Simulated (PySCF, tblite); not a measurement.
**C₃H₈ClGaO: geometry, infrared bands and NMR shifts**

Aim: predict the infrared bands and NMR shifts of C₃H₈ClGaO (`CC(C)[O][GaH][Cl]`).

Computed with tblite 0.8.0 and PySCF 2.14.0, with density-fitted response routines of our own, on a single molecule in the gas phase. Atoms are numbered from 0 throughout.

**1. The molecule as given**

14 atoms, charge 0, multiplicity 1; geometry from: force field or distance geometry start.

Bonds of the start (Å): C0–C1 1.50, C1–C2 1.52, C1–O3 1.38, O3–Ga4 2.06, Ga4–Cl5 2.08, C0–H6 1.11, C0–H7 1.13, C0–H8 1.10, C1–H9 1.09, C2–H10 1.09, C2–H11 1.12, C2–H12 1.11, Ga4–H13 1.61.

**2. Geometry optimisation with GFN2-xTB**

The job: settings as JSON, then the geometry in Å.

```
{"job": {"kind": "relax", "xc": "GFN2-xTB", "basis": "xTB"}, "charge": 0, "multiplicity": 1}
C     -0.951600    -1.283800    -0.214400
C     -0.057300    -0.077200    -0.132500
C     -0.953200     1.090900     0.249900
O      0.929000    -0.175400     0.829700
Ga     2.545400     0.151700    -0.409600
Cl     2.503700     2.198200    -0.805700
H     -1.202700    -1.421200    -1.285200
H     -1.926900    -1.023900     0.296200
H     -0.539800    -2.213300     0.207200
H      0.388000     0.124600    -1.112300
H     -1.232400     1.004800     1.304600
H     -1.844200     0.994700    -0.424300
H     -0.481000     2.057300    -0.005400
H      2.822400    -1.428000    -0.525300
```

Run with:

```
OMP_NUM_THREADS=1 python probes_run.py task.json out
```

The driver reads the jobs from task.json and runs them one after another.

The program printed:

```text
step      E/eV     max force
  0    -553.94984    2.370
  1    -554.21707    1.932
  2    -554.41518    1.105
  3    -554.49952    0.760
  4    -554.56372    1.076
  5    -554.61609    0.901
  6    -554.68461    0.920
  7    -554.76378    0.985
  8    -554.82771    0.642
  9    -554.86042    0.377
 10    -554.87980    0.412
 11    -554.89939    0.376
 12    -554.91635    0.365
 13    -554.92780    0.326
 14    -554.93692    0.314
 15    -554.94658    0.381
 16    -554.95775    0.345
 17    -554.97295    0.461
 18    -554.99196    0.392
 19    -555.01112    0.403
 20    -555.02988    0.437
 21    -555.05168    0.469
 22    -555.07714    0.590
 23    -555.10421    0.510
 24    -555.12855    0.360
 25    -555.14905    0.399
 26    -555.16666    0.407
 27    -555.18822    0.380
 28    -555.21325    0.422
 29    -555.23173    0.511
 30    -555.25266    0.760
 31    -555.27433    0.469
 32    -555.29605    0.323
 33    -555.31058    0.271
 34    -555.32446    0.257
 35    -555.33326    0.221
 36    -555.34139    0.208
 37    -555.35084    0.248
 38    -555.36100    0.294
 39    -555.36986    0.273
 40    -555.37799    0.220
 41    -555.38923    0.216
 42    -555.40131    0.258
 43    -555.41238    0.215
 44    -555.42037    0.185
 45    -555.42602    0.159
 46    -555.42977    0.139
 47    -555.43280    0.135
 48    -555.43575    0.127
 49    -555.43873    0.159
 50    -555.44137    0.154
 51    -555.44344    0.092
 52    -555.44477    0.092
 53    -555.44611    0.089
 54    -555.44837    0.114
 55    -555.45201    0.138
 56    -555.45693    0.147
 57    -555.46171    0.138
 58    -555.46569    0.160
 59    -555.46935    0.191
 60    -555.47318    0.210
 61    -555.47778    0.199
 62    -555.48238    0.174
 63    -555.48494    0.157
 64    -555.48750    0.250
 65    -555.49021    0.146
 66    -555.49285    0.088
 67    -555.49627    0.103
 68    -555.49883    0.125
 69    -555.50087    0.129
 70    -555.50373    0.130
 71    -555.50736    0.132
 72    -555.51145    0.128
 73    -555.51369    0.178
 74    -555.51588    0.156
 75    -555.51787    0.144
 76    -555.52026    0.080
 77    -555.52147    0.079
 78    -555.52247    0.089
 79    -555.52311    0.057
 80    -555.52376    0.050
 81    -555.52448    0.060
 82    -555.52522    0.067
 83    -555.52588    0.082
 84    -555.52667    0.080
 85    -555.52795    0.082
 86    -555.52978    0.085
 87    -555.53156    0.086
 88    -555.53276    0.064
 89    -555.53357    0.070
 90    -555.53438    0.074
 91    -555.53553    0.070
 92    -555.53707    0.093
 93    -555.53815    0.086
 94    -555.53897    0.084
 95    -555.53971    0.104
 96    -555.54062    0.091
 97    -555.54152    0.102
 98    -555.54216    0.078
 99    -555.54254    0.044
100    -555.54271    0.034
101    -555.54284    0.031
102    -555.54295    0.030
103    -555.54309    0.027
104    -555.54319    0.020
105    -555.54326    0.022
106    -555.54334    0.021
107    -555.54342    0.020
108    -555.54351    0.022
109    -555.54358    0.018
110    -555.54364    0.021
111    -555.54371    0.024
112    -555.54381    0.024
113    -555.54394    0.026
114    -555.54415    0.030
115    -555.54448    0.042
116    -555.54500    0.051
117    -555.54566    0.060
118    -555.54637    0.065
119    -555.54718    0.072
120    -555.54820    0.076
121    -555.54970    0.137
122    -555.54866    0.194
123    -555.55288    0.121
124    -555.55459    0.231
125    -555.55786    0.165
126    -555.56217    0.135
127    -555.56545    0.096
128    -555.56793    0.206
129    -555.56040    0.351
130    -555.57199    0.132
131    -555.57224    0.178
132    -555.57372    0.087
133    -555.57454    0.096
134    -555.57557    0.063
135    -555.57679    0.057
136    -555.57702    0.051
137    -555.57729    0.041
138    -555.57746    0.056
139    -555.57770    0.030
140    -555.57797    0.032
141    -555.57848    0.039
142    -555.57898    0.057
143    -555.57962    0.071
144    -555.58053    0.066
145    -555.58167    0.055
146    -555.58169    0.103
147    -555.58299    0.089
148    -555.58367    0.040
149    -555.58425    0.034
150    -555.58449    0.129
151    -555.58558    0.041
152    -555.58603    0.041
153    -555.58631    0.132
154    -555.58730    0.045
155    -555.58791    0.044
156    -555.58916    0.112
157    -555.59047    0.065
158    -555.59216    0.075
159    -555.59305    0.139
160    -555.59454    0.052
161    -555.59556    0.043
162    -555.59578    0.151
163    -555.59678    0.043
164    -555.59696    0.041
165    -555.59711    0.049
166    -555.59724    0.045
167    -555.59742    0.044
168    -555.59762    0.038
169    -555.59786    0.039
170    -555.59800    0.033
171    -555.59816    0.026
172    -555.59828    0.025
173    -555.59838    0.023
174    -555.59848    0.018
175    -555.59855    0.012
176    -555.59860    0.013
177    -555.59863    0.015
178    -555.59866    0.015
179    -555.59868    0.014
180    -555.59870    0.014
181    -555.59872    0.015
182    -555.59876    0.016
183    -555.59882    0.021
184    -555.59893    0.025
185    -555.59906    0.031
186    -555.59920    0.033
187    -555.59932    0.034
188    -555.59945    0.029
189    -555.59950    0.052
190    -555.59969    0.031
191    -555.59981    0.021
192    -555.59999    0.025
193    -555.60004    0.012
194    -555.60012    0.010
195    -555.60014    0.009
```

Relaxation path: (not every step is listed)

```
step  energy from step 0 (eV)  largest force (eV/Å)
   0                   0.0000                2.3701
   1                  -0.2672                1.9318
   2                  -0.4653                1.1054
   3                  -0.5497                0.7595
   4                  -0.6139                1.0757
   5                  -0.6662                0.9011
   6                  -0.7348                0.9198
   7                  -0.8139                0.9847
   8                  -0.8779                0.6421
  26                  -1.2168                0.4067
  44                  -1.4705                0.1848
  62                  -1.5325                0.1736
  80                  -1.5739                0.0496
  98                  -1.5923                0.0785
 116                  -1.5952                0.0508
 134                  -1.6257                0.0625
 152                  -1.6362                0.0414
 170                  -1.6482                0.0331
 188                  -1.6496                0.0289
 190                  -1.6499                0.0307
 191                  -1.6500                0.0210
 192                  -1.6502                0.0247
 193                  -1.6502                0.0122
 194                  -1.6503                0.0105
 195                  -1.6503                0.0094
```

Distances of close pairs at the start and the end, largest changes first:

```
   bond  before (Å)  after (Å)  change (Å)
 O3–Ga4       2.063      1.725      -0.338
Ga4–H13       1.608      1.520      -0.088
  C0–H7       1.131      1.091      -0.040
 C2–H11       1.121      1.087      -0.035
  C1–O3       1.381      1.411      +0.030
  C0–C1       1.504      1.526      +0.022
  C0–H6       1.108      1.087      -0.021
 C2–H12       1.105      1.089      -0.017
```

The next job starts from the end point, and lists it.

**3. Harmonic vibrations with GFN2-xTB**

The job: settings as JSON, then the geometry in Å.

```
{"job": {"kind": "ir", "xc": "GFN2-xTB", "basis": "xTB"}, "charge": 0, "multiplicity": 1}
C     -0.930247    -1.232224     0.142630
C     -0.440823    -0.131592    -0.794734
C     -0.940119     1.235868    -0.336798
O      0.968679    -0.139493    -0.865515
Ga     2.415689     0.056974     0.052785
Cl     2.478281     0.479374     2.097495
H     -2.016540    -1.266475     0.157487
H     -0.557876    -1.037178     1.149509
H     -0.547388    -2.195074    -0.190688
H     -0.806069    -0.330858    -1.813734
H     -0.571692     1.432406     0.671208
H     -2.026522     1.265189    -0.337606
H     -0.561618     2.008046    -1.004136
H      3.535566    -0.145437    -0.955047
```

The program printed:

```text
mode    cm-1     km/mol
  1      20.2      0.06
  2      58.1      0.90
  3      95.6      6.46
  4     137.3     16.05
  5     202.2      0.01
  6     238.8      1.25
  7     331.5     36.65
  8     345.4      0.22
  9     371.0     23.40
 10     439.2      6.87
 11     455.5     42.20
 12     494.6    115.84
 13     548.0     48.94
 14     881.9     11.18
 15     941.3      1.87
 16     966.9      0.03
 17    1002.9     57.97
 18    1139.5     84.37
 19    1141.6      9.70
 20    1173.5     45.63
 21    1296.0     33.35
 22    1308.5      8.38
 23    1385.9     10.05
 24    1398.3      9.51
 25    1467.1      0.59
 26    1475.9      3.60
 27    1477.8      0.51
 28    1490.3      5.04
 29    1825.6    238.54
 30    2854.9     64.77
 31    2987.0      0.29
 32    2992.5     78.34
 33    3023.6     25.85
 34    3024.6     16.82
 35    3036.7      1.80
 36    3042.3     64.55
```

Which atoms move in the most intense modes:

```csv
cm⁻¹,km/mol,atoms
495,115.8,"H13 58 %, C1 14 %"
548,48.9,"H13 37 %, C1 26 %, O3 12 %"
1003,58.0,"O3 31 %, H8 11 %, H12 11 %, C1 10 %"
1140,84.4,"C1 34 %, O3 14 %, H9 12 %"
1826,238.5,H13 99 %
2855,64.8,H9 93 %
2992,78.3,"H10 50 %, H7 43 %"
3042,64.5,"H11 57 %, H6 35 %"
```

**4. Nuclear shieldings: PBE0/pcSseg-1**

The job, as its differences from that of step 3:

```diff
@@ -1,2 +1,2 @@
-{"job": {"kind": "ir", "xc": "GFN2-xTB", "basis": "xTB"}, "charge": 0, "multiplicity": 1}
+{"job": {"kind": "nmr", "xc": "PBE0", "basis": "pcSseg-1"}, "charge": 0, "multiplicity": 1}
 C     -0.930247    -1.232224     0.142630
```

With the program's defaults for keys left out, this is: GIAO PBE0/pcSseg-1 NMR shielding, non-relativistic, gas phase.

The program printed:

```text
coarse grid: 54232 points
cycle   1  E = -2578.4118482850  dE =  3.133e-02  |g| = 1.257e+00  |ddm| = 3.346e+00
cycle   2  E = -2577.8037552450  dE =  6.081e-01  |g| = 2.166e+00  |ddm| = 2.083e+00
cycle   3  E = -2578.5695715832  dE = -7.658e-01  |g| = 4.559e-01  |ddm| = 1.696e+00
cycle   4  E = -2578.6081086974  dE = -3.854e-02  |g| = 9.513e-02  |ddm| = 3.627e-01
cycle   5  E = -2578.6092192162  dE = -1.111e-03  |g| = 2.484e-02  |ddm| = 8.778e-02
cycle   6  E = -2578.6093282401  dE = -1.090e-04  |g| = 7.851e-03  |ddm| = 2.392e-02
cycle   7  E = -2578.6093404591  dE = -1.222e-05  |g| = 1.412e-03  |ddm| = 5.289e-03
cycle   8  E = -2578.6093409631  dE = -5.040e-07  |g| = 3.334e-04  |ddm| = 1.691e-03
final grid: 112848 points
cycle   9  E = -2578.6093486842  dE = -2.657e-08  |g| = 3.484e-04  |ddm| = 1.030e-03
cycle  10  E = -2578.6093486740  dE =  1.024e-08  |g| = 4.024e-04  |ddm| = 6.185e-04
cycle  11  E = -2578.6093487142  dE = -4.021e-08  |g| = 3.045e-05  |ddm| = 3.390e-04
cycle  12  E = -2578.6093487144  dE = -1.992e-10  |g| = 1.102e-05  |ddm| = 3.154e-05
converged SCF energy = -2578.6093487144

GIAO shielding tensors (ppm)
atom      isotropic    diamagn.    paramagn.     s11        s22        s33       span
  0 C      155.620     250.266     -94.646    133.334    148.975    184.552     51.218
  1 C      112.396     241.575    -129.180     84.767     94.975    157.444     72.676
  2 C      155.616     250.273     -94.657    133.293    149.036    184.518     51.226
  3 O      165.648     401.573    -235.925     71.042    183.541    242.361    171.320
  4 Ga    1409.586    2640.592   -1231.006   1203.446   1430.070   1595.242    391.796
  5 Cl     899.564    1149.634    -250.070    721.777    954.864   1022.051    300.275
  6 H       30.532      30.439       0.094     26.234     27.901     37.462     11.229
  7 H       30.408      32.129      -1.721     27.077     31.102     33.047      5.970
  8 H       30.086      30.509      -0.423     26.736     27.795     35.727      8.991
  9 H       27.172      29.974      -2.802     23.526     25.842     32.146      8.620
 10 H       30.386      32.102      -1.716     27.041     31.089     33.028      5.987
 11 H       30.534      30.396       0.138     26.233     27.904     37.467     11.234
 12 H       30.098      30.453      -0.356     26.749     27.830     35.714      8.966
 13 H       26.486      27.520      -1.034     18.881     20.784     39.792     20.911
```

Wall time 59 s (1 thread of Arm Neoverse N1, shared host); peak memory 0.85 GiB.

Shifts follow as δ = σ(reference) − σ, with reference shieldings (ppm) from runs at the same level and on the same kind of geometry: 1H TMS 31.72, 13C TMS 186.9, 17O H2O 336.1, 35Cl HCl 950. The references are single molecules in the gas phase, so shifts against H2O, NH3, PH3, H3PO4 or CFCl3 are not on the usual liquid scales and can be off by tens of ppm. Atoms listed in one row are averaged.

```csv
atoms,environment,σ (ppm),δ (ppm)
C1,sp3 CH bonded to O,112.4,74.5
"C0, C2",methyl carbon,155.6,31.3
H13,"hydrogen on a Ga bonded to Cl, O",26.49,5.23
H9,hydrogen on an sp3 CH bonded to O,27.17,4.55
"H6, H7, H8, H10, H11, H12",hydrogen on a methyl carbon,30.34,1.38
O3,"oxygen bonded to C, Ga",165.6,170.4
Ga4,"Ga bonded to Cl, O, H",1410,–
Cl5,chlorine bonded to Ga,900,50
```

Charges from the same density, by scheme (e):

| atoms | Mulliken | IAO | Hirshfeld | ESP fit |
| --- | --- | --- | --- | --- |
| C0, C2 | -0.27 | -0.43 | -0.13 | -0.49 |
| C1 | 0.04 | 0.12 | 0.05 | 0.63 |
| O3 | -0.73 | -0.60 | -0.27 | -0.61 |
| Ga4 | 0.89 | 0.79 | 0.50 | 0.77 |
| Cl5 | -0.38 | -0.31 | -0.19 | -0.30 |

Mayer bond orders: C0–C1 1.03, C1–C2 1.03, C1–O3 0.85, O3–Ga4 0.92, Ga4–Cl5 0.93.

Orbitals, density, ELF and potential are computed afterwards from the orbital file.

Frontier orbitals at PBE0/pcSseg-1, with the share of their density that lies nearest to each atom:

```
orbital  energy (eV)                       lies on
   HOMO        -8.09     O3 52 %; H9 13 %; Cl5 9 %
   LUMO        -0.88  Ga4 54 %; H13 19 %; Cl5 11 %
```

ELF in a plane through or near 5 of the atoms.

Ten even steps from ' ' (0.00) to '@' (1.00):
```
                                                        
                                                        
                                                        
                            ::==::                      
                          ==%%@@##::                    
                          ==%%@@##--==**==              
                          ::****--%%@@@@@@..            
            ..........    ..++..**%%@@@@@@::            
          ..::......::--..  ++**==##@@@@@@..            
          ::::++##==..++--..==**==......                
          ::::==**--..==--..==**==..                    
          ..::......::::    ++**==##@@@@%%              
            ..........    ..++--++%%@@@@@@..            
                          ::**++--%%@@@@@@..            
                          ==%%@@##--++##==              
                          ==%%%%**..                    
                            ::--..                      
                                                        
                                                        
                                                        
```
The map spans 12.0 Å across and 9.5 Å up, centred on the molecule. Atoms in the plane (x, y in Å): C0 (0.9, 1.3), C2 (0.9, -1.3), Ga4 (-2.4, 0.0), H6 (2.0, 1.3), H11 (2.0, -1.3).

On the surface of density 0.002 e/bohr³ the electrostatic potential runs from -1.16 V near O3 to 2.40 V near Ga4.

**5. Results**

| quantity | value |
| --- | --- |
| strongest single infrared mode (GFN2-xTB) | 1826 cm⁻¹, 239 km/mol |
| zero-point energy (GFN2-xTB) | 64.4 kcal/mol |
| 13C shifts against TMS (PBE0/pcSseg-1, means over atoms taken as alike) | 74.5, 31.3 ppm |
| 1H shifts against TMS (PBE0/pcSseg-1, means over atoms taken as alike) | 5.23, 4.55, 1.38 ppm |
| 17O shifts against H2O (PBE0/pcSseg-1) | 170.4 ppm |
| 35Cl shifts against HCl (PBE0/pcSseg-1) | 50 ppm |
| shieldings of Ga (PBE0/pcSseg-1) | Ga4 1409.6 ppm |
| surface potential, least and greatest | -1.16 V and 2.40 V |

In words: Relaxing lowered the energy by 1.650 eV in 195 steps; the close pair that moved most is O3–Ga4, from 2.063 to 1.725 Å. All 36 modes are real, so the xTB geometry is a minimum. The strongest single mode, at 1826 cm⁻¹, moves mainly H13. Unscaled tight-binding wavenumbers are off by several per cent, some by more. Its intensities can rank the bands wrongly. At PBE0/pcSseg-1: Shielding is most anisotropic at Ga4 (span 392 ppm, paramagnetic term -1231 ppm). At PBE0/pcSseg-1, counted by nearest atom on the grid, the HOMO lies on O3 52 %; H9 13 %, the LUMO on Ga4 54 %; H13 19 %. Spin-orbit coupling is left out, which matters for shieldings and couplings at and beside the heavy atoms.
